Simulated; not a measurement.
# B2PLYP/cc-pVDZ run of C3H6F2 (1,3-difluoropropane)

What is the electronic atomisation energy of C3H6F2 (1,3-difluoropropane) at B2PLYP/cc-pVDZ? 

The calculation is run with an electronic-structure code.

49 further runs of the same task are left out: 49 set aside as unsound or not needed.

### Step 1. Starting point

C3H6F2: 11 atoms, total charge 0, spin state singlet. SMILES: `FCCCF`. The shape is that of a PBE0-D4/def2-TZVP optimisation. This is one conformer, not always the lowest.

Bond lengths: F1–C2 1.383 Å, C2–C3 1.509 Å, C3–C4 1.507 Å, C4–F5 1.386 Å, C2–H6 1.096 Å, C2–H7 1.093 Å, C3–H8 1.093 Å, C3–H9 1.095 Å, C4–H10 1.095 Å, C4–H11 1.093 Å. Some angles: F1–C2–C3 109.8°, C2–C3–C4 112.4°, C3–C4–F5 110.3°, F1–C2–H6 107.7°, F1–C2–H7 107.9°, C3–C2–H6 111.1°, C3–C2–H7 111.3°, C2–C3–H8 109.6°, C2–C3–H9 109.3°, C4–C3–H8 109.6°.

### Step 2. The energy at B2PLYP/cc-pVDZ

File run.yaml:

```yaml
crystal:
  periodic: [false, false, false]
  atoms:
    - {symbol: F, position_ang: [-1.964400, 1.432700, -0.107100]}
    - {symbol: C, position_ang: [-0.715300, 1.000700, 0.300600]}
    - {symbol: C, position_ang: [-0.375000, -0.298800, -0.387800]}
    - {symbol: C, position_ang: [0.967500, -0.838200, 0.034700]}
    - {symbol: F, position_ang: [1.975600, 0.040200, -0.331200]}
    - {symbol: H, position_ang: [-0.744500, 0.875300, 1.388600]}
    - {symbol: H, position_ang: [0.008000, 1.781800, 0.054100]}
    - {symbol: H, position_ang: [-0.388200, -0.154300, -1.471600]}
    - {symbol: H, position_ang: [-1.138100, -1.046200, -0.147100]}
    - {symbol: H, position_ang: [1.026200, -0.968100, 1.120800]}
    - {symbol: H, position_ang: [1.173400, -1.798000, -0.445900]}
basis:
  gaussian: {orbitals: cc-pVDZ}
output: {orbitals: {seedname: orbitals}}
accuracy: high
correlation: {frozen_orbitals: {C: 1, F: 1, H: 0}}
hamiltonian: {xc: {name: B2PLYP}}
```

Started as:

```sh
$ dft run run.yaml --threads 1 --pin off --max-ram 3480MiB --events-out events.jsonl --progress --plain --runs-dir runs
```

Log:

```text
Warning: RAYON_NUM_THREADS=1 ignored (pool sized by the plan → 1); use --threads N
Functional definition: B2PLYP
  name "B2PLYP"
  parameter a = 0.53
  parameter c = 0.27
  exchange = (1 - a)*b88_x + a*exact_x
  correlation = (1 - c)*lyp_c + c*(mp2_os + mp2_ss)
2402 factors; integrals over basis functions are off by at most 3.6e-9 eV
mean field evaluation 1: about -8625.1665 eV, gradient 3.3e1 eV
mean field evaluation 2: about -8625.7259 eV, gradient 3.3e1 eV
mean field evaluation 4: about -8627.9226 eV, gradient 2.7e0 eV
mean field evaluation 8: about -8627.9423 eV, gradient 2.2e-1 eV
mean field evaluation 16: about -8627.9424 eV, gradient 2.6e-5 eV
mean field -8627.94236530 eV, -317.0710336955 hartree, gradient 2.1e-8 eV, S^2 0.000000; 0 other end points of the search recorded, 0 dependent functions left out
5 core orbitals not correlated: weight in the atoms' cores, before any rotation towards them, 1.000 or more for the frozen orbitals, at most 0.000 for the correlated occupied ones
reference -8627.94238984 eV, -317.0710345972 hartree; 16, 16 occupied and 79, 79 virtual orbitals, 2402 factors
second order -25.86523898 eV of doubles, -0.00000000 eV of singles
Total energy: -8634.92600436 eV, -317.3276776974 hartree
```

It took 16 s on 1 thread of Arm Neoverse V1, shared host; peak memory 0.36 GiB.

### Step 3. The C atom

File input.yaml:

```yaml
crystal:
  periodic: [false, false, false]
  atoms:
    - {symbol: C, position_ang: [0.000000, 0.000000, 0.000000]}
basis:
  gaussian:
    orbitals: cc-pVDZ
magnetization:
  spin_polarized: true
  initial_magnetization: 2
hamiltonian:
  xc: {name: B2PLYP}
correlation:
  frozen_orbitals: {C: 1}
accuracy: high
```

Run the same way, it converges to -37.81596 Eh (log not shown).

### Step 4. The F atom

File in.yaml:

```yaml
crystal:
  periodic: [false, false, false]
  atoms:
    - {symbol: F, position_ang: [0.000000, 0.000000, 0.000000]}
basis:
  gaussian:
    orbitals: cc-pVDZ
magnetization:
  spin_polarized: true
  initial_magnetization: 1
hamiltonian:
  xc: {name: B2PLYP}
correlation:
  frozen_orbitals: {F: 1}
accuracy: high
```

Run the same way, it converges to -99.66092 Eh (log not shown).

### Step 5. The H atom

File run.yaml:

```yaml
crystal:
  periodic: [false, false, false]
  atoms:
    - {symbol: H, position_ang: [0.000000, 0.000000, 0.000000]}
basis:
  gaussian: {orbitals: cc-pVDZ}
total_charge: 0
magnetization: {spin_polarized: true, initial_magnetization: 1}
hamiltonian: {xc: {name: B2PLYP}}
correlation: {frozen_orbitals: {H: 0}}
accuracy: high
```

Run the same way, it converges to -0.49793 Eh (log not shown).

### Step 6. Outcome

Level: B2PLYP/cc-pVDZ, 5 core orbitals frozen.

| quantity | value |
| --- | --- |
| molecule: total energy | -317.32768 Eh |
| molecule: HOMO energy (SCF part's orbitals) | -10.73 eV |
| molecule: LUMO energy (SCF part's orbitals) | 2.82 eV |
| molecule: HOMO–LUMO gap (SCF part's orbitals) | 13.56 eV |
| C atom: total energy | -37.81596 Eh |
| C atom: ⟨S²⟩ | 2.004 |
| F atom: total energy | -99.66092 Eh |
| F atom: ⟨S²⟩ | 0.751 |
| H atom: total energy | -0.49793 Eh |
| H atom: ⟨S²⟩ | 0.750 |
| electronic atomisation energy | 42.733 eV |

In words: Taking the molecule apart into free atoms costs 42.73 eV (4123 kJ/mol), before zero-point energy and without spin-orbit coupling.
